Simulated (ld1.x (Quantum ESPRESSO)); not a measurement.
# Pseudopotential generation for Ir: PAW, LDA (PW92), part 2 of 2

Task: generate the file, and judge it by its errors in other configurations, its logarithmic derivatives, its ghosts and its cutoff.

ld1.x (Quantum ESPRESSO) 7.5; LDA (PW92), scalar-relativistic. Step numbers count through all parts.

**3. Configuration tests**

The input, Ir.test.in:

```
 &input
   title='Ir', zed=77., rel=1, dft='PW', iswitch=2,
   config='[Xe] 4f14 5d7 6s1 6p0'
 /
 &test
   file_pseudo='Ir.UPF', nconf=10,
   configts(1)='4f14 5s2 5p6 5d7 6s1 6p0',
   configts(2)='4f14 5s2 5p6 5d7 6s2 6p0',
   configts(3)='4f14 5s2 5p6 5d7 6s0 6p0',
   configts(4)='4f14 5s2 5p6 5d6 6s0 6p0',
   configts(5)='4f14 5s2 5p5 5d7 6s2 6p0',
   configts(6)='4f14 5s2 5p6 5d8 6s0 6p0',
   configts(7)='4f14 5s2 5p6 5d7 6s1 6p1',
   configts(8)='4f14 5s2 5p6 5d6 6s2 6p1',
   configts(9)='4f14 5s2 5p6 5d7 6s1 6p0', lsdts(9)=1,
   configts(10)='4f14 5s2 5p6 5d7 6s2 6p0', lsdts(10)=1
 /
```

Run with:

```console
ld1.x < Ir.test.in > Ir.test.out
```

Ir.test.out, the pseudopotential blocks, each with the warnings that came before it:

```text
     ---------------------- Testing the pseudopotential ----------------------

     Ir
     scalar relativistic calculation

     atomic number is 77.00   valence charge is 31.00
     dft =SLA  PW   NOGX NOGC   lsd =0 sic =0 latt =0  beta=0.20 tr2=1.0E-14
     mesh =1277 r(mesh) = 100.10249 xmin = -7.00 dx = 0.01250

     n l     nl             e AE (Ry)        e PS (Ry)    De AE-PS (Ry)
     4 3     4F   1(14.00)       -5.21159       -5.21148       -0.00011
     1 0     5S   1( 2.00)       -7.84077       -7.84073       -0.00004
     2 1     5P   1( 6.00)       -4.65431       -4.65426       -0.00004
     3 2     5D   1( 7.00)       -1.14547       -1.14544       -0.00003
     2 0     6S   1( 1.00)       -1.02228       -1.02228        0.00000
     3 1     6P   1( 0.00)       -0.54520       -0.54521        0.00001

     eps = 4.4E-15  iter = 19

     Etot =  -35634.241410 Ry,  -17817.120705 Ha, -484828.553300 eV
     Etotps = -1555.673797 Ry,    -777.836899 Ha,  -21166.020283 eV

     Ekin =    1619.747215 Ry,     809.873608 Ha,   22037.783544 eV
     Encl =   -3381.474587 Ry,   -1690.737293 Ha,  -46007.305532 eV
     Ehrt =     877.617099 Ry,     438.808549 Ha,   11940.588928 eV
     Ecxc =    -671.563524 Ry,    -335.781762 Ha,   -9137.087223 eV
     (Ecc =    -120.832883 Ry,     -60.416442 Ha,   -1644.015126 eV)

     ---------------------- End of pseudopotential test ----------------------

     Warning: n=4, l=3 expected 0 nodes, found 1
     ---------------------- Testing the pseudopotential ----------------------

     Ir
     scalar relativistic calculation

     atomic number is 77.00   valence charge is 31.00
     dft =SLA  PW   NOGX NOGC   lsd =0 sic =0 latt =0  beta=0.20 tr2=1.0E-14
     mesh =1277 r(mesh) = 100.10249 xmin = -7.00 dx = 0.01250

     n l     nl             e AE (Ry)        e PS (Ry)    De AE-PS (Ry)
     4 3     4F   1(14.00)       -4.59652       -4.58440       -0.01212  !
     1 0     5S   1( 2.00)       -7.22475       -7.22574        0.00099
     2 1     5P   1( 6.00)       -4.03688       -4.03478       -0.00209
     3 2     5D   1( 7.00)       -0.54062       -0.53790       -0.00273
     2 0     6S   1( 2.00)       -0.48393       -0.48619        0.00227
     3 1     6P   1( 0.00)       -0.09895       -0.10091        0.00196

     eps = 6.8E-15  iter = 21

     Etot =  -35634.989436 Ry,  -17817.494718 Ha, -484838.730706 eV
     Etotps = -1556.423222 Ry,    -778.211611 Ha,  -21176.216724 eV
     dEtot_ae =      -0.748026 Ry
     dEtot_ps =      -0.749425 Ry,   Delta E=       0.001399 Ry

     Ekin =    1621.287643 Ry,     810.643821 Ha,   22058.742131 eV
     Encl =   -3402.175424 Ry,   -1701.087712 Ha,  -46288.954769 eV
     Ehrt =     896.526693 Ry,     448.263347 Ha,   12197.867062 eV
     Ecxc =    -672.062133 Ry,    -336.031067 Ha,   -9143.871148 eV
     (Ecc =    -120.832883 Ry,     -60.416442 Ha,   -1644.015126 eV)

     ---------------------- End of pseudopotential test ----------------------

     ---------------------- Testing the pseudopotential ----------------------

     Ir
     scalar relativistic calculation

     atomic number is 77.00   valence charge is 31.00
     dft =SLA  PW   NOGX NOGC   lsd =0 sic =0 latt =0  beta=0.20 tr2=1.0E-14
     mesh =1277 r(mesh) = 100.10249 xmin = -7.00 dx = 0.01250

     n l     nl             e AE (Ry)        e PS (Ry)    De AE-PS (Ry)
     4 3     4F   1(14.00)       -5.90378       -5.90966        0.00589  !
     1 0     5S   1( 2.00)       -8.53225       -8.53103       -0.00123
     2 1     5P   1( 6.00)       -5.34585       -5.34626        0.00041
     3 2     5D   1( 7.00)       -1.81610       -1.81728        0.00118
     2 0     6S   1( 0.00)       -1.60737       -1.60565       -0.00172
     3 1     6P   1( 0.00)       -1.04789       -1.04459       -0.00330

     eps = 5.0E-15  iter = 20

     Etot =  -35632.930001 Ry,  -17816.465000 Ha, -484810.710660 eV
     Etotps = -1554.362946 Ry,    -777.181473 Ha,  -21148.185249 eV
     dEtot_ae =       1.311410 Ry
     dEtot_ps =       1.310851 Ry,   Delta E=       0.000559 Ry

     Ekin =    1617.856329 Ry,     808.928165 Ha,   22012.056730 eV
     Encl =   -3358.353691 Ry,   -1679.176846 Ha,  -45692.729720 eV
     Ehrt =     857.174487 Ry,     428.587244 Ha,   11662.453029 eV
     Ecxc =    -671.040072 Ry,    -335.520036 Ha,   -9129.965288 eV
     (Ecc =    -120.832883 Ry,     -60.416442 Ha,   -1644.015126 eV)

     ---------------------- End of pseudopotential test ----------------------

     Warning: n=1, l=0 expected 0 nodes, found 1
     ---------------------- Testing the pseudopotential ----------------------

     Ir
     scalar relativistic calculation

     atomic number is 77.00   valence charge is 31.00
     dft =SLA  PW   NOGX NOGC   lsd =0 sic =0 latt =0  beta=0.20 tr2=1.0E-14
     mesh =1277 r(mesh) = 100.10249 xmin = -7.00 dx = 0.01250

     n l     nl             e AE (Ry)        e PS (Ry)    De AE-PS (Ry)
     4 3     4F   1(14.00)       -6.94102       -6.94287        0.00184
     1 0     5S   1( 2.00)       -9.55217       -9.55194       -0.00023
     2 1     5P   1( 6.00)       -6.34671       -6.34747        0.00076
     3 2     5D   1( 6.00)       -2.73352       -2.73510        0.00158
     2 0     6S   1( 0.00)       -2.33800       -2.33771       -0.00029
     3 1     6P   1( 0.00)       -1.67657       -1.67505       -0.00153

     eps = 8.6E-15  iter = 18

     Etot =  -35630.662972 Ry,  -17815.331486 Ha, -484779.866172 eV
     Etotps = -1552.093820 Ry,    -776.046910 Ha,  -21117.312210 eV
     dEtot_ae =       3.578438 Ry
     dEtot_ps =       3.579977 Ry,   Delta E=      -0.001539 Ry

     Ekin =    1615.983281 Ry,     807.991640 Ha,   21986.572610 eV
     Encl =   -3326.401976 Ry,   -1663.200988 Ha,  -45258.004483 eV
     Ehrt =     828.398670 Ry,     414.199335 Ha,   11270.938085 eV
     Ecxc =    -670.073795 Ry,    -335.036897 Ha,   -9116.818423 eV
     (Ecc =    -120.832883 Ry,     -60.416442 Ha,   -1644.015126 eV)

     ---------------------- End of pseudopotential test ----------------------

     ---------------------- Testing the pseudopotential ----------------------

     Ir
     scalar relativistic calculation

     atomic number is 77.00   valence charge is 31.00
     dft =SLA  PW   NOGX NOGC   lsd =0 sic =0 latt =0  beta=0.20 tr2=1.0E-14
     mesh =1277 r(mesh) = 100.10249 xmin = -7.00 dx = 0.01250

     n l     nl             e AE (Ry)        e PS (Ry)    De AE-PS (Ry)
     4 3     4F   1(14.00)       -5.65420       -5.62500       -0.02920  !
     1 0     5S   1( 2.00)       -8.21971       -8.22103        0.00131
     2 1     5P   1( 5.00)       -4.99375       -4.98775       -0.00600  !
     3 2     5D   1( 7.00)       -1.37652       -1.36595       -0.01057  !
     2 0     6S   1( 2.00)       -1.11534       -1.12345        0.00811  !
     3 1     6P   1( 0.00)       -0.59740       -0.61050        0.01310  !

     eps = 9.9E-15  iter = 21

     Etot =  -35630.491556 Ry,  -17815.245778 Ha, -484777.533936 eV
     Etotps = -1551.924123 Ry,    -775.962062 Ha,  -21115.003370 eV
     dEtot_ae =       3.749854 Ry
     dEtot_ps =       3.749674 Ry,   Delta E=       0.000180 Ry

     Ekin =    1616.372139 Ry,     808.186070 Ha,   21991.863298 eV
     Encl =   -3364.650147 Ry,   -1682.325073 Ha,  -45778.397361 eV
     Ehrt =     867.347617 Ry,     433.673808 Ha,   11800.865505 eV
     Ecxc =    -670.993732 Ry,    -335.496866 Ha,   -9129.334812 eV
     (Ecc =    -120.832883 Ry,     -60.416442 Ha,   -1644.015126 eV)

     ---------------------- End of pseudopotential test ----------------------

     ---------------------- Testing the pseudopotential ----------------------

     Ir
     scalar relativistic calculation

     atomic number is 77.00   valence charge is 31.00
     dft =SLA  PW   NOGX NOGC   lsd =0 sic =0 latt =0  beta=0.20 tr2=1.0E-14
     mesh =1277 r(mesh) = 100.10249 xmin = -7.00 dx = 0.01250

     n l     nl             e AE (Ry)        e PS (Ry)    De AE-PS (Ry)
     4 3     4F   1(14.00)       -4.99181       -4.99901        0.00719  !
     1 0     5S   1( 2.00)       -7.62891       -7.62649       -0.00242
     2 1     5P   1( 6.00)       -4.45491       -4.45394       -0.00097
     3 2     5D   1( 8.00)       -0.99695       -0.99626       -0.00069
     2 0     6S   1( 0.00)       -0.94737       -0.94535       -0.00202
     3 1     6P   1( 0.00)       -0.49727       -0.49488       -0.00239

     eps = 4.9E-15  iter = 19

     Etot =  -35634.327193 Ry,  -17817.163597 Ha, -484829.720435 eV
     Etotps = -1555.760578 Ry,    -777.880289 Ha,  -21167.200996 eV
     dEtot_ae =      -0.085783 Ry
     dEtot_ps =      -0.086781 Ry,   Delta E=       0.000998 Ry

     Ekin =    1618.800185 Ry,     809.400093 Ha,   22024.898545 eV
     Encl =   -3386.193753 Ry,   -1693.096877 Ha,  -46071.513060 eV
     Ehrt =     883.491693 Ry,     441.745847 Ha,   12020.516857 eV
     Ecxc =    -671.858703 Ry,    -335.929352 Ha,   -9141.103339 eV
     (Ecc =    -120.832883 Ry,     -60.416442 Ha,   -1644.015126 eV)

     ---------------------- End of pseudopotential test ----------------------

     ---------------------- Testing the pseudopotential ----------------------

     Ir
     scalar relativistic calculation

     atomic number is 77.00   valence charge is 31.00
     dft =SLA  PW   NOGX NOGC   lsd =0 sic =0 latt =0  beta=0.20 tr2=1.0E-14
     mesh =1277 r(mesh) = 100.10249 xmin = -7.00 dx = 0.01250

     n l     nl             e AE (Ry)        e PS (Ry)    De AE-PS (Ry)
     4 3     4F   1(14.00)       -4.73464       -4.72133       -0.01330  !
     1 0     5S   1( 2.00)       -7.36331       -7.36240       -0.00091
     2 1     5P   1( 6.00)       -4.17581       -4.17227       -0.00354
     3 2     5D   1( 7.00)       -0.67015       -0.66622       -0.00394
     2 0     6S   1( 1.00)       -0.57975       -0.58084        0.00108
     3 1     6P   1( 1.00)       -0.16827       -0.16951        0.00124

     eps = 1.6E-15  iter = 20

     Etot =  -35634.592059 Ry,  -17817.296029 Ha, -484833.324114 eV
     Etotps = -1556.025644 Ry,    -778.012822 Ha,  -21170.807398 eV
     dEtot_ae =      -0.350648 Ry
     dEtot_ps =      -0.351847 Ry,   Delta E=       0.001198 Ry

     Ekin =    1620.786702 Ry,     810.393351 Ha,   22051.926488 eV
     Encl =   -3397.305009 Ry,   -1698.652505 Ha,  -46222.689400 eV
     Ehrt =     892.390578 Ry,     446.195289 Ha,   12141.592354 eV
     Ecxc =    -671.897915 Ry,    -335.948957 Ha,   -9141.636841 eV
     (Ecc =    -120.832883 Ry,     -60.416442 Ha,   -1644.015126 eV)

     ---------------------- End of pseudopotential test ----------------------
```

3 tests gave no usable energy difference (4f14 5s2 5p6 5d6 6s2 6p1); the test run stopped with "negative rho".

Energies count from the reference configuration 4f14 5s2 5p6 5d7 6s1 6p0; the error is all-electron less pseudo. A star marks tests that logged a warning.

| valence configuration | charge | ΔE all-electron (eV) | error AE − PS (meV) |
| --- | --- | --- | --- |
| 4f14 5s2 5p6 5d7 6s2 6p0 * | 0 | -10.177 | +19 |
| 4f14 5s2 5p6 5d7 6s0 6p0 | +2 | 17.843 | +7.6 |
| 4f14 5s2 5p6 5d6 6s0 6p0 * | +3 | 48.687 | -21 |
| 4f14 5s2 5p5 5d7 6s2 6p0 | +1 | 51.019 | +2.4 |
| 4f14 5s2 5p6 5d8 6s0 6p0 | +1 | -1.167 | +14 |
| 4f14 5s2 5p6 5d7 6s1 6p1 | 0 | -4.771 | +16 |

**4. Scattering by logarithmic derivatives**

Taken from the files of the generation run. The phase is arctan(r·u′/u) with u = r·R, unwrapped, with energies in Ry. A pole is an energy at which the radial function vanishes at the test radius. The pseudo phase is shifted by a multiple of π to meet the all-electron one at the reference energy. Levels narrower than the energy grid can be missing from the poles. The last column is the largest difference on the grid between −1 and +1 Ry.

```tsv
channel	radius (bohr)	reference (Ry)	poles AE	poles PS	window around the reference with phases within 0.05 rad (Ry)	largest difference near zero (rad)
s	2.55	-1.02	-7.82, 1.30	-7.82, 1.29	the whole range	0.000
p	2.55	-0.55	-4.60, 3.10	-4.60, 3.05	the whole range	0.002
d	2.55	-1.15	-0.69	-0.69	the whole range	0.009
f	2.55	-5.21	-5.22, 3.21	-5.22, 3.27	the whole range	0.003
```

Phases (rad) along the scan:

```csv
E (Ry),d AE,d PS,p AE,p PS
-10.00,1.442,1.444,1.437,1.437
-9.52,1.439,1.440,1.433,1.433
-9.04,1.435,1.436,1.428,1.428
-8.56,1.431,1.432,1.423,1.423
-8.08,1.426,1.428,1.418,1.418
-7.60,1.421,1.423,1.411,1.411
-7.12,1.416,1.417,1.404,1.404
-6.64,1.409,1.411,1.395,1.395
-6.16,1.402,1.404,1.384,1.384
-5.68,1.394,1.396,1.367,1.367
-5.20,1.384,1.387,1.335,1.335
-4.72,1.372,1.375,0.335,0.335
-4.24,1.358,1.361,-1.738,-1.738
-3.76,1.339,1.343,-1.780,-1.780
-3.28,1.314,1.318,-1.810,-1.810
-2.80,1.276,1.281,-1.843,-1.843
-2.32,1.209,1.215,-1.885,-1.885
-1.84,1.039,1.047,-1.944,-1.945
-1.36,-0.126,-0.118,-2.041,-2.041
-0.88,-1.466,-1.464,-2.222,-2.222
-0.40,-1.666,-1.662,-2.640,-2.640
0.08,-1.764,-1.758,-3.500,-3.501
0.56,-1.854,-1.846,-4.139,-4.140
1.04,-1.972,-1.961,-4.404,-4.406
1.52,-2.181,-2.165,-4.533,-4.535
2.00,-2.674,-2.652,-4.610,-4.612
2.48,-3.605,-3.596,-4.662,-4.665
2.96,-4.171,-4.171,-4.702,-4.706
3.44,-4.400,-4.399,-4.736,-4.740
3.92,-4.515,-4.512,-4.766,-4.772
4.40,-4.585,-4.580,-4.796,-4.805
4.88,-4.632,-4.625,-4.828,-4.842
```

**5. Cutoff and ghost test in a Bessel basis**

A separate test, outside the generator: the pseudo-atom's Hamiltonian at the reference potential is diagonalised in spherical Bessel functions j_l(qr) that vanish at 20 bohr, with q² up to the cutoff.

All-electron valence levels (Ry): 5s -7.8408, 6s -1.0223, 5p -4.6543, 6p -0.5452, 5d -1.1455, 4f -5.2116. The lowest levels of each channel (Ry) by cutoff; the last column sums, over occupied levels, occupation times the distance from the level at 400 Ry. A positive value at high cutoff is not a bound level.

```csv
cutoff (Ry),s #1,s #2,p #1,p #2,d #1,f #1,Σ f·Δε (mRy)
8,-7.6040,-0.8637,-4.3014,-0.4334,-0.6664,-0.0528,78323.2
18,-7.8382,-0.9765,-4.6465,-0.4891,-1.1446,-0.0529,72322.2
35,-7.8406,-1.0217,-4.6541,-0.5438,-1.1454,-0.0532,72216.7
55,-7.8407,-1.0222,-4.6543,-0.5450,-1.1455,-0.3237,68427.9
90,-7.8408,-1.0223,-4.6543,-0.5452,-1.1455,-3.3726,25743.0
140,-7.8408,-1.0223,-4.6543,-0.5452,-1.1455,-5.0206,2669.9
230,-7.8408,-1.0223,-4.6543,-0.5452,-1.1455,-5.2071,59.9
300,-7.8408,-1.0223,-4.6543,-0.5452,-1.1455,-5.2109,6.7
400,-7.8408,-1.0223,-4.6543,-0.5452,-1.1455,-5.2113,0.0
```

The sum stays within 10 mRy from 300 Ry and within 1 mRy only somewhere over 300 Ry. The sum leaves out empty levels, which can need more. Ghost test: no level below the all-electron spectrum of its channel (s, p, d, f tested).

**6. What came out**

This closing draws on all 2 parts.

| quantity | value |
| --- | --- |
| cutoffs for 10 and 1 mRy, occupied levels | 300 Ry and over 300 Ry |
| bound ghosts | none found |
| largest test error (AE − PS) | -21 meV, for 4f14 5s2 5p6 5d6 6s0 6p0 (one of 2 tests with a warning) (3 tests unsolved) |
| largest phase difference near zero energy, channels read | 0.009 rad |
| lowest eigenvalue of the overlap (Bessel basis) | 0.080 (p) |

In words: By total energies transferability is good where solved: the largest error is 21 meV on 48.7 eV, for 4f14 5s2 5p6 5d6 6s0 6p0. The test run broke off, so later configurations gave nothing; the verdict rests on few tests. By its cutoff, 300 Ry for the looser tolerance, it is very hard. The tighter tolerance needs over 300 Ry, and converged work needs a cutoff nearer that. The slowest occupied level is 4f: taken alone it needs 300 Ry to come within 1 mRy, against 35 Ry for 6s. The Bessel-basis test finds no level below the valence levels. Near zero energy the phases of the channels with partial waves agree within 0.009 rad.

Run time: the calculation behind this needed 3.8 s on one thread of Arm Neoverse V1. The machine was shared with other jobs.
